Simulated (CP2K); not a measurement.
**AlPH3F3 (SMILES [F][Al]([F])([F])<-[PH3]): GFN2-xTB**

Aim: the vertical ionisation energy of AlPH3F3 at GFN2-xTB, from 2 runs. 

The calculation is run with CP2K 2026.2.

4 further runs of the same task are left out: 1 that didn't finish, 3 set aside as unsound or not needed.

**1. The molecule**

AlPH3F3 has 8 atoms, charge 0, and is taken as a singlet. As SMILES, `[F][Al]([F])([F])<-[PH3]`. The shape comes from GFN2-xTB, which is rough for such elements, and wasn't checked as a minimum.

Bond lengths: Al1–P2 2.449 Å, Al1–F6 1.648 Å, Al1–F7 1.648 Å, Al1–F8 1.648 Å, P2–H3 1.379 Å, P2–H4 1.379 Å, P2–H5 1.379 Å. Some angles: P2–Al1–F6 99.1°, P2–Al1–F7 99.4°, P2–Al1–F8 98.8°, F6–Al1–F7 117.4°, F6–Al1–F8 117.6°, F7–Al1–F8 117.6°, Al1–P2–H3 120.1°, Al1–P2–H4 119.2°, Al1–P2–H5 119.8°, H3–P2–H4 97.6°.

**2. Energy and gradient at GFN2-xTB**

File qs.inp:

```
&GLOBAL
  PROJECT qs
  RUN_TYPE ENERGY_FORCE
  PRINT_LEVEL MEDIUM
&END
&FORCE_EVAL
  METHOD Quickstep
  &DFT
    # Quickstep
    &QS
      METHOD XTB
      EPS_DEFAULT 1.0E-10
      &XTB
        GFN_TYPE TBLITE
        &TBLITE
          METHOD GFN2
        &END
        CHECK_ATOMIC_CHARGES F
      &END
    &END
    &POISSON
      PERIODIC NONE
      POISSON_SOLVER ANALYTIC
    &END
    &SCF
      SCF_GUESS ATOMIC
      EPS_SCF 1.0E-06
      MAX_SCF 150
      ADDED_MOS 2
      &DIAGONALIZATION
        ALGORITHM STANDARD
      &END
      &MIXING
        METHOD DIRECT_P_MIXING
        ALPHA 0.4
      &END
      &SMEAR ON
        METHOD FERMI_DIRAC
        ELECTRONIC_TEMPERATURE [K] 300
      &END
    &END
    # extra output
    &PRINT
      &MOMENTS
        PERIODIC F
        REFERENCE COM
        MAX_MOMENT 1
      &END
      &MO ON
        ENERGIES T
        OCCUPATION_NUMBERS T
        NDIGITS 6
        &EACH
          QS_SCF 0
        &END
        ADD_LAST NUMERIC
      &END
      &HIRSHFELD OFF
      &END
    &END
  &END
  &SUBSYS
    # box in angstrom
    &CELL
      ABC 18.8 18.8 19.4
      PERIODIC NONE
    &END
    &COORD
      Al    -0.004300     0.010400    -1.382480
      P      0.002280    -0.002730     1.066540
      H      0.682730     0.974790     1.761480
      H      0.521700    -1.093330     1.731310
      H     -1.189270     0.078540     1.755690
      F      1.622300    -0.012930    -1.648700
      F     -0.796070     1.432310    -1.642990
      F     -0.839370    -1.387040    -1.640850
    &END
    &TOPOLOGY
      &CENTER_COORDINATES
      &END
    &END
  &END
  # extra output
  &PRINT
    &FORCES ON
    &END
  &END
&END
```

Run with:

```bash
$ OMP_NUM_THREADS=1 cp2k.psmp -i qs.inp > qs.out 2>&1
```

The log of the run:

```text
CP2K| version string:                                       CP2K version 2026.2
[...]
 GLOBAL| Method name                                                        CP2K
[...]
 GLOBAL| Run type                                                   ENERGY_FORCE
[...]
                             - Atoms:                                          8
[...]
                             - Spherical basis functions:                     33
[...]
 Number of electrons:                                                         32
[...]
  *** SCF run converged in    13 steps ***
[...]
  Fermi energy:                                                -0.27689371899797
[...]
 TB_DIPOLE| Moment [Debye]          0.01358221      -0.03438489       6.15027805
 TB_DIPOLE| Derivative [a.u.]       0.00000000       0.00000000       0.00000000
[...]
 ENERGY| Total FORCE_EVAL ( QS ) energy [hartree]            -19.573054064059811
 FORCES| Atomic forces [hartree/bohr]
 FORCES|   Atom     x               y               z               |f|
 FORCES|      1  9.23385062E-05  1.59560572E-04 -5.75537402E-05   1.93127960E-04
 FORCES|      2  2.24013562E-05 -2.75660995E-06 -3.84911747E-05   4.46205131E-05
 FORCES|      3 -8.56604908E-05 -4.61137611E-05  3.94596369E-05   1.04982197E-04
 FORCES|      4  2.60274748E-05  3.19828405E-05  7.51531733E-05   8.57224066E-05
 FORCES|      5  5.19079523E-05  2.50323454E-05  4.81644515E-05   7.51057136E-05
 FORCES|      6 -7.63214763E-05 -6.56275830E-05 -3.10557574E-06   1.00705472E-04
 FORCES|      7 -2.24691016E-06 -8.56749409E-05  8.00236375E-06   8.60771859E-05
 FORCES|      8 -2.84464122E-05 -1.64028625E-05 -7.16291348E-05   7.87971143E-05
 FORCES| Sum     3.70526092E-17  4.86264674E-17  6.58788345E-17
 FORCES| Total atomic force                                       8.98746350E-17
[...]
```

Run time: 0.28 s. Hardware: 1 thread of Arm Neoverse V1, shared host.

**3. The doublet cation**

File qs.inp:

```
&GLOBAL
   PROJECT_NAME qs
   RUN_TYPE ENERGY_FORCE
   PRINT_LEVEL MEDIUM
&END GLOBAL
&FORCE_EVAL
   METHOD QS
   &DFT
      CHARGE 1
      MULTIPLICITY 2
      LSD T
      # Quickstep
      &QS
         METHOD XTB
         EPS_DEFAULT 1.0E-10
         &XTB
            GFN_TYPE TBLITE
            &TBLITE
               METHOD GFN2
            &END TBLITE
            CHECK_ATOMIC_CHARGES F
         &END XTB
      &END QS
      # cluster boundary conditions
      &POISSON
         PERIODIC NONE
         POISSON_SOLVER ANALYTIC
      &END POISSON
      &SCF
         SCF_GUESS ATOMIC
         EPS_SCF 1.0E-06
         MAX_SCF 150
         ADDED_MOS 8
         &DIAGONALIZATION
            ALGORITHM STANDARD
         &END DIAGONALIZATION
         &MIXING
            METHOD DIRECT_P_MIXING
            ALPHA 0.4
         &END MIXING
      &END SCF
      &PRINT
         &MOMENTS
            PERIODIC F
            REFERENCE COM
            MAX_MOMENT 1
         &END MOMENTS
         &MO ON
            ENERGIES T
            OCCUPATION_NUMBERS T
            NDIGITS 6
            &EACH
               QS_SCF 0
            &END EACH
            ADD_LAST NUMERIC
         &END MO
         &HIRSHFELD OFF
         &END HIRSHFELD
      &END PRINT
   &END DFT
   &SUBSYS
      &CELL
         ABC [angstrom] 18.8 18.8 19.4
         PERIODIC NONE
      &END CELL
      &COORD
         Al    -0.004300     0.010400    -1.382480
         P      0.002280    -0.002730     1.066540
         H      0.682730     0.974790     1.761480
         H      0.521700    -1.093330     1.731310
         H     -1.189270     0.078540     1.755690
         F      1.622300    -0.012930    -1.648700
         F     -0.796070     1.432310    -1.642990
         F     -0.839370    -1.387040    -1.640850
      &END COORD
      &TOPOLOGY
         &CENTER_COORDINATES
         &END CENTER_COORDINATES
      &END TOPOLOGY
   &END SUBSYS
   &PRINT
      &FORCES ON
      &END FORCES
   &END PRINT
&END FORCE_EVAL
```

Run with:

```bash
$ OMP_NUM_THREADS=1 cp2k.psmp -i qs.inp -o qs.out
```

The log of the run:

```text
CP2K| version string:                                       CP2K version 2026.2
[...]
 GLOBAL| Method name                                                        CP2K
[...]
 GLOBAL| Run type                                                   ENERGY_FORCE
[...]
                             - Atoms:                                          8
[...]
                             - Spherical basis functions:                     33
[...]
 Number of electrons:                                                         16
[...]
  *** SCF run converged in    18 steps ***
[...]
  Fermi energy:                                                -0.68043693506130
[...]
 TB_DIPOLE| Moment [Debye]          0.02526880      -0.05395404      10.18162373
 TB_DIPOLE| Derivative [a.u.]       0.00000000       0.00000000       0.00000000
[...]
 ENERGY| Total FORCE_EVAL ( QS ) energy [hartree]            -19.002282321871679
 FORCES| Atomic forces [hartree/bohr]
 FORCES|   Atom     x               y               z               |f|
 FORCES|      1  3.00740867E-05  2.09886815E-04 -1.79852176E-02   1.79864673E-02
 FORCES|      2  1.44153128E-04 -5.47891423E-04  3.09587621E-02   3.09639454E-02
 FORCES|      3  6.32770562E-03  9.50205809E-03 -9.78177386E-03   1.50336977E-02
 FORCES|      4  4.88570804E-03 -1.00700355E-02 -9.95326056E-03   1.49780891E-02
 FORCES|      5 -1.13409115E-02  1.03172182E-03 -9.79962624E-03   1.50237611E-02
 FORCES|      6 -2.72087700E-03 -2.45506587E-05  5.53787730E-03   6.17023982E-03
 FORCES|      7  1.30673500E-03 -2.39930832E-03  5.50032157E-03   6.14147980E-03
 FORCES|      8  1.36741262E-03  2.29811918E-03  5.52291721E-03   6.13626789E-03
 FORCES| Sum    -7.93635990E-17  3.46944695E-17  2.34187669E-17
 FORCES| Total atomic force                                       8.97258364E-17
[...]
```

It took 0.32 s on 1 thread of Arm Neoverse V1, shared host.

**4. Results**

At GFN2-xTB:

```
                                                  quantity         value
                             singlet AlPH3F3: total energy  -19.57305 Eh
singlet AlPH3F3: dipole moment (from atomic charges alone)        6.15 D
                              singlet AlPH3F3: HOMO energy     -12.66 eV
                              singlet AlPH3F3: LUMO energy      -6.64 eV
                            singlet AlPH3F3: HOMO–LUMO gap       6.02 eV
                 singlet AlPH3F3: largest force on an atom    0.010 eV/Å
                              doublet cation: total energy  -19.00228 Eh
        doublet cation: HOMO energy (highest over α and β)     -18.63 eV
         doublet cation: LUMO energy (lowest over α and β)     -18.41 eV
                  doublet cation: largest force on an atom    1.592 eV/Å
        vertical ionisation energy (to the doublet cation)     15.531 eV
```

What this shows: The vertical ionisation energy comes to 15.53 eV (1499 kJ/mol). xTB total energies overstate such differences by several eV unless an empirical shift is taken off; none is applied here. The dipole (singlet AlPH3F3) comes from point charges on the atoms alone, without atomic dipoles, so it is partial.
